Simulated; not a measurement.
**SrFe3: one candidate structure**

Where does SrFe3 go from the start given, Cu3Au (L1_2) type (Pm-3m, No. 221)?

Computed with an electronic-structure code (DFT PBE, scalar-relativistic, plane waves, PAW, unless a step's input says otherwise).

**1. The system as given**

The structure is cubic, space group Pm-3m (No. 221). The conventional cell has a = 3.995 Å, b = 3.995 Å, c = 3.995 Å, α = 90.00°, β = 90.00°, γ = 90.00°. Sr (site symmetry m-3m) has 12 Fe at 2.82 Å as nearest neighbours. Around Fe (site symmetry 4/mmm) lie 4 Sr at 2.82 Å and 8 Fe at 2.82 Å.

Coordinates:

```
CELL_PARAMETERS angstrom
3.99511 0.00000 0.00000
0.00000 3.99511 0.00000
0.00000 0.00000 3.99511
ATOMIC_POSITIONS crystal
Sr 0.00000 0.00000 0.00000
Fe 0.00000 0.50000 0.50000
Fe 0.50000 0.00000 0.50000
Fe 0.50000 0.50000 0.00000
```

**2. A first look at the start**

The input, input.yaml:

```yaml
crystal:
  lattice:
    - [3.9951063807, 0.0, 0.0]
    - [0.0, 3.9951063807, 0.0]
    - [0.0, 0.0, 3.9951063807]
  atoms:
    - { symbol: Sr, position: [0.0, 0.0, 0.0] }
    - { symbol: Fe, position: [0.0, 0.5, 0.5], spin: 4.0 }
    - { symbol: Fe, position: [0.5, 0.0, 0.5], spin: 4.0 }
    - { symbol: Fe, position: [0.5, 0.5, 0.0], spin: 4.0 }
basis:
  ecutwfc: 420
kpoints:
  mp_grid: { grid: [4, 4, 4] }
hamiltonian:
  xc: pbe
scf:
  occupations: { method: gaussian, width: 0.1 }
  lower_state_search: "off"
output:
  forces: true
  stress: true
  eigenvalues: true
  populations: true
magnetization:
  spin_polarized: true
```

Launch:

```sh
dft run input.yaml --threads 1 --pin off --max-ram 2560MiB --backend cpu --events-out ev --progress --plain --runs-dir out
```

The program printed:

```text
Warning: RAYON_NUM_THREADS=1 ignored (pool sized by the plan → 1); use --threads N
Engine: dft, aarch64-unknown-linux-gnu
Pseudopotentials: kind: paw
Pseudopotential: Sr, paw, valence charge 10, recommended cutoff 420 eV (normal), Sr.paw
Pseudopotential: Fe, paw, valence charge 16, recommended cutoff 420 eV (normal), Fe.paw
Functional definition: PBE
  parameter kappa = 0.804
  parameter beta = 0.06672455060314922
  exchange = pbe_x(kappa = kappa, mu = beta*pi^2/3)
  correlation = pbe_c(beta = beta)
Crystal: 4 atoms, lattice volume = 63.765 Å³
Basis set: ecut = 420 eV, 1237 PW (Γ), exchange–correlation on 54×54×54 points (8 copies of the dense FFT grid, shifted against one another)
Bands: 42, of which v1, the nominal top of the filled ones, is band 29 counted from 1 (28 counted from 0)
Symmetry: 48 space group operations
Space group: Pm-3m (ITA 221), of the structure as read, at distance tolerance 4.0e-5 Å
Magnetic group: BNS 221.92 (UNI 1594), of the structure as read, at distance tolerance 4.0e-5 Å
k-points: 10 of 64
Non-local potential: Sr, projectors of the file, l = 0: 3, l = 1: 2, l = 2: 2
Non-local potential: Fe, projectors of the file, l = 0: 3, l = 1: 2, l = 2: 3, l = 3: 1
PAW form: soft (Blöchl's): semilocal exchange-correlation on the pseudo side does not see the compensation charge
PAW one-centre angular grid: Sr, 110 points (default); XC on 64 Gauss nodes
PAW one-centre angular grid: Fe, 590 points (default); XC on 64 Gauss nodes
Initial density: superposition of atomic densities (chi_scale 0.1, normalization cell, long waves kept (reshape's long-wave potential 0.00 eV rms))
Starting moments: Σ|m| = 12 μB on 3 of 4 sites
Initial wavefunctions: pseudopotential atomic-orbital guess
Functional: x = pbe(κ = 0.804, μ = 0.2195149727645171), c = pbe(β = 0.06672455060314922)
SCF iter   1: F=—  HF=-16981.809711 eV  |F-HF|=—  |Δ(HF+E_count)|=         —  Δρ=1.24e-1 (↑1.24e-1 ↓3.79e-2)  dr2=7.19e0  dr2_m=3.13e0  M=8.129 μB ∫|m|=9.013 μB  β_m=0.30  ethr=3.10e-3  ⟨swp⟩=7.8  Hψ=3924  notcnv=0  defer=1
preconditioner: auto → Kerker (q_TF=auto, 2.686 Å⁻¹)  [metal: Δε(μ)=0.037 eV  Ē_g=9.337 eV  σ=0.100 eV  W_gap=0.21  n_scr=18 (ndim 8)  ℏωp=26.3 eV  f_vac=0.000  D(μ)=6.75/eV (n_scr^D=80)]
spin=Collinear: Kerker preconditioning applied to the charge; magnetization (m = ρ↑ − ρ↓) channel mixes plain (no charge-response kernel on spin).
SCF iter   2: F=—  HF=-16980.967537 eV  |F-HF|=—  |Δ(HF+E_count)|=   8.42e-1  Δρ=7.89e-2 (↑7.89e-2 ↓7.47e-2)  dr2=3.59e-1  dr2_m=3.39e0  M=7.947 μB ∫|m|=8.782 μB  β_m=0.30  ethr=3.10e-3  ⟨swp⟩=2.5  Hψ=1489  notcnv=0  defer=71
Mixer restart at iter 2: flushing history
spin-set hold released at iteration 2 (the charge has settled, or the pull on large starting moments outlasts its swing): the magnetisation degrees of freedom join the quasi-Newton model from the next iteration; the mixer history was flushed
SCF iter   3: F=—  HF=-16981.296478 eV  |F-HF|=—  |Δ(HF+E_count)|=   3.29e-1  Δρ=5.89e-2 (↑5.89e-2 ↓5.58e-2)  dr2=1.97e-1  dr2_m=1.89e0  M=7.908 μB ∫|m|=8.649 μB  β_m=0.65  ethr=6.18e-4  ⟨swp⟩=2.2  Hψ=1089  notcnv=0  defer=78
SCF iter   4: F=—  HF=-16981.876226 eV  |F-HF|=—  |Δ(HF+E_count)|=   5.80e-1  Δρ=2.10e-2 (↑5.81e-3 ↓2.10e-2)  dr2=3.54e-1  dr2_m=3.97e-2  M=7.366 μB ∫|m|=8.060 μB  β_m=0.75  ethr=3.39e-4  ⟨swp⟩=2.8  Hψ=1426  notcnv=0  defer=78
SCF iter   5: F=—  HF=-16981.838850 eV  |F-HF|=—  |Δ(HF+E_count)|=   3.74e-2  Δρ=5.46e-3 (↑3.45e-3 ↓5.46e-3)  dr2=9.04e-3  dr2_m=1.00e-2  M=7.441 μB ∫|m|=8.102 μB  β_m=0.87  ethr=3.39e-4  ⟨swp⟩=2.1  Hψ=1335  notcnv=0  defer=83
SCF iter   6: F=—  HF=-16981.836893 eV  |F-HF|=—  |Δ(HF+E_count)|=   1.96e-3  Δρ=2.61e-3 (↑9.30e-4 ↓2.61e-3)  dr2=2.16e-3  dr2_m=1.36e-3  M=7.430 μB ∫|m|=8.068 μB  β_m=0.88  ethr=1.56e-5  ⟨swp⟩=2.0  Hψ=1277  notcnv=0  defer=83
SCF iter   7: F=—  HF=-16981.838301 eV  |F-HF|=—  |Δ(HF+E_count)|=   1.41e-3  Δρ=1.48e-3 (↑9.19e-4 ↓1.48e-3)  dr2=2.28e-3  dr2_m=1.03e-4  M=7.445 μB ∫|m|=8.079 μB  β_m=0.94  ethr=3.72e-6  ⟨swp⟩=1.2  Hψ=760  notcnv=0  defer=83
SCF iter   8: F=—  HF=-16981.838145 eV  |F-HF|=—  |Δ(HF+E_count)|=   1.56e-4  Δρ=2.16e-4 (↑1.54e-4 ↓2.16e-4)  dr2=5.52e-5  dr2_m=5.22e-6  M=7.443 μB ∫|m|=8.072 μB  β_m=0.97  ethr=3.72e-6  ⟨swp⟩=2.0  Hψ=920  notcnv=0  defer=83
SCF iter   9: F=—  HF=-16981.838175 eV  |F-HF|=—  |Δ(HF+E_count)|=   3.01e-5  Δρ=6.87e-5 (↑3.22e-5 ↓6.87e-5)  dr2=4.58e-6  dr2_m=3.94e-7  M=7.445 μB ∫|m|=8.071 μB  β_m=0.99  ethr=9.52e-8  ⟨swp⟩=2.0  Hψ=985  notcnv=0  defer=83
SCF iter  10: F=—  HF=-16981.838176 eV  |F-HF|=—  |Δ(HF+E_count)|=   7.50e-7  Δρ=1.72e-5 (↑1.17e-5 ↓1.72e-5)  dr2=3.47e-7  dr2_m=2.13e-8  M=7.446 μB ∫|m|=8.071 μB  β_m=0.99  ethr=7.90e-9  ⟨swp⟩=2.4  Hψ=1147  notcnv=0  defer=83
SCF iter  11: F=-16981.838176 eV  HF=-16981.838176 eV  |F-HF|=1.22e-8  |Δ(HF+E_count)|=   3.77e-8  Δρ=5.35e-6 (↑2.49e-6 ↓5.35e-6)  dr2=2.64e-8  dr2_m=3.49e-9  M=7.446 μB ∫|m|=8.071 μB  ethr=1.72e-10  ⟨swp⟩=10.4  Hψ=3709  notcnv=0
SCF 1 converged in 11 iterations: F = -16981.838176 eV  dr2 = 2.64e-8
SCF converged after 11 iterations
Magnetization: 7.4456 μB (32.7228 up, 25.2772 down)
Absolute magnetization: 8.0711 μB (∫|ρ↑−ρ↓|, with the PAW one-centre terms)
Spin contamination: 0.2404 ħ² per cell (⟨S²⟩ above its minimum at these occupations)
Per-site moments (μB) at R_I (Å): [(-0.0732120915883992, 1.1652988105087787), (2.5743424621264306, 1.1652988105087787), (2.574342462126431, 1.1652988105087787), (2.57434246212643, 1.1652988105087787)]
Free energy (F): -16981.838176 eV
Harris-Foulkes:  -16981.838176 eV  (|F-HF|=1.22e-8)
Internal energy: -16981.813868 eV  (E = F + TS)
E sigma→0 (E₀):  -16981.826022 eV
Entropy (-TS):   -0.024308 eV (-6.077 meV/atom)
Fermi energy:    14.559914 eV
--- Per-component energies (eV) ---
  E_band       = -854.669340
  E_kinetic    = 1297.995674
  E_local      = -8076.199857  (includes V_loc(G=0)·N_el)
  E_nonlocal   = 874.372965
  E_hartree    = 3308.837787
  E_xc         = -524.162638
  E_vxc        = -613.640343  (∫ρ·V_xc dr)
  E_paw        = -6804.052375  (= ΣΔE_a)
  E_vpaw       = -954.874751  (= ΣTr[D̂ρ^β])
  E_aug_tail   = 0.002859  (compensation charges beyond the density's cutoff)
  E_ewald      = -7058.608283
  E_smearing   = -0.024308  (= −TS)
  E_closure    = 0.000000  (closes the sum)
  Σ components = -16981.838176   (vs F -16981.838176, Δ=0.00e0)
--- Forces (eV/Å), atoms counted from 1 ---
  atom   1  Sr    -0.00000000    -0.00000000    -0.00000000
  atom   2  Fe     0.00000000     0.00000000    -0.00000000
  atom   3  Fe     0.00000000    -0.00000000     0.00000000
  atom   4  Fe     0.00000000     0.00000000     0.00000000
  max |Σ_I F_I| component: 2.04e-28 eV/Å
--- Stress (GPa, compression-positive) ---
        6.140078       0.000000       0.000000
       -0.000000       6.140078       0.000000
       -0.000000       0.000000       6.140078
  P = ⅓ Tr σ = 6.1401 GPa (61.401 kbar)
--- Band table (eV; the first three rows and the last of 20) ---
  k-point 0 ↑: bands = ["-73.8222", "-73.8061", "-73.8061", "-39.9165", "-39.9165", "-39.9165", "-39.8653", "-39.8653", "-39.8653", "-39.8350", "-39.8350", "-39.8350", "-19.4079", "-1.6302", "-1.6302", "-1.6302", "7.8851", "10.3613", "10.3613", "10.5594", "10.9434", "10.9434", "10.9434", "12.2614", "12.2614", "12.2614", "12.7380", "12.7380", "13.3241", "13.6851", "13.6851", "13.6851", "17.4280", "17.4280", "17.4280", "17.4621", "17.4621", "21.5628", "21.5628", "21.5628", "23.9357", "24.0726"]
  k-point 1 ↑: bands = ["-73.8202", "-73.8082", "-73.8061", "-39.9100", "-39.9100", "-39.9050", "-39.8673", "-39.8673", "-39.8656", "-39.8474", "-39.8394", "-39.8394", "-19.3963", "-1.8478", "-1.6356", "-1.6356", "8.6569", "10.6453", "10.7433", "10.8719", "11.1224", "11.2343", "11.2343", "12.0745", "12.3753", "12.3753", "12.5637", "12.7228", "13.1117", "13.1117", "13.1168", "13.6855", "14.5208", "17.2441", "17.2441", "17.3431", "19.4212", "21.2932", "21.2932", "21.4683", "22.1117", "24.7088"]
  k-point 2 ↑: bands = ["-73.8168", "-73.8115", "-73.8061", "-39.9015", "-39.9015", "-39.8784", "-39.8749", "-39.8713", "-39.8713", "-39.8660", "-39.8439", "-39.8439", "-19.3847", "-2.0506", "-1.6410", "-1.6410", "10.0889", "10.5233", "11.3097", "11.3135", "11.4616", "11.7270", "11.9497", "11.9497", "12.0525", "12.0525", "12.4226", "12.5246", "12.5639", "12.6404", "12.6404", "12.9099", "13.6860", "16.7975", "16.7975", "17.1875", "21.0126", "21.0644", "21.3753", "22.1313", "22.1313", "23.1335"]
  k-point 9 ↓: bands = ["-70.9054", "-70.9054", "-70.9054", "-37.1118", "-37.1118", "-37.1118", "-37.0301", "-37.0301", "-37.0301", "-37.0285", "-36.9104", "-36.9104", "-19.4099", "-1.9439", "-1.9439", "-1.9439", "11.2789", "11.2789", "11.2789", "13.1616", "13.9396", "14.0864", "14.0864", "14.0864", "14.9700", "14.9700", "14.9700", "15.0315", "15.0315", "15.8323", "15.8323", "15.8323", "16.5885", "16.5885", "16.5885", "17.7528", "17.7528", "17.7528", "22.4304", "22.4304", "24.9353", "26.5553"]
--- Löwdin populations: 4 sites ---
  site symbol       q [e]    m [muB]
     0     Sr      8.8147     0.0021
     1     Fe     15.9778     2.6038
     2     Fe     15.9778     2.6038
     3     Fe     15.9778     2.6038
  spilling = 0.021582 (of n_electrons = 58.000000)
```

It took 6 s on 1 thread of Arm Neoverse V1, shared host; peak memory 0.32 GiB.

Site by site:

| atom | moment in the atom's sphere (μB) | Löwdin electrons |
| --- | --- | --- |
| Sr1 | -0.07 | 8.81 |
| Fe2 | 2.57 | 15.98 |
| Fe3 | 2.57 | 15.98 |
| Fe4 | 2.57 | 15.98 |

The Löwdin counts miss 1.25 of the 58 electrons, which the atomic orbitals do not span, so they are no charges.

From the probe: pressure 6.1 GPa, largest force 0.00 eV/Å, gap on this mesh none (metal). Stress or forces are large, so a loose relaxation on a coarse mesh comes first.

(Part 1 of 4 ends here.)
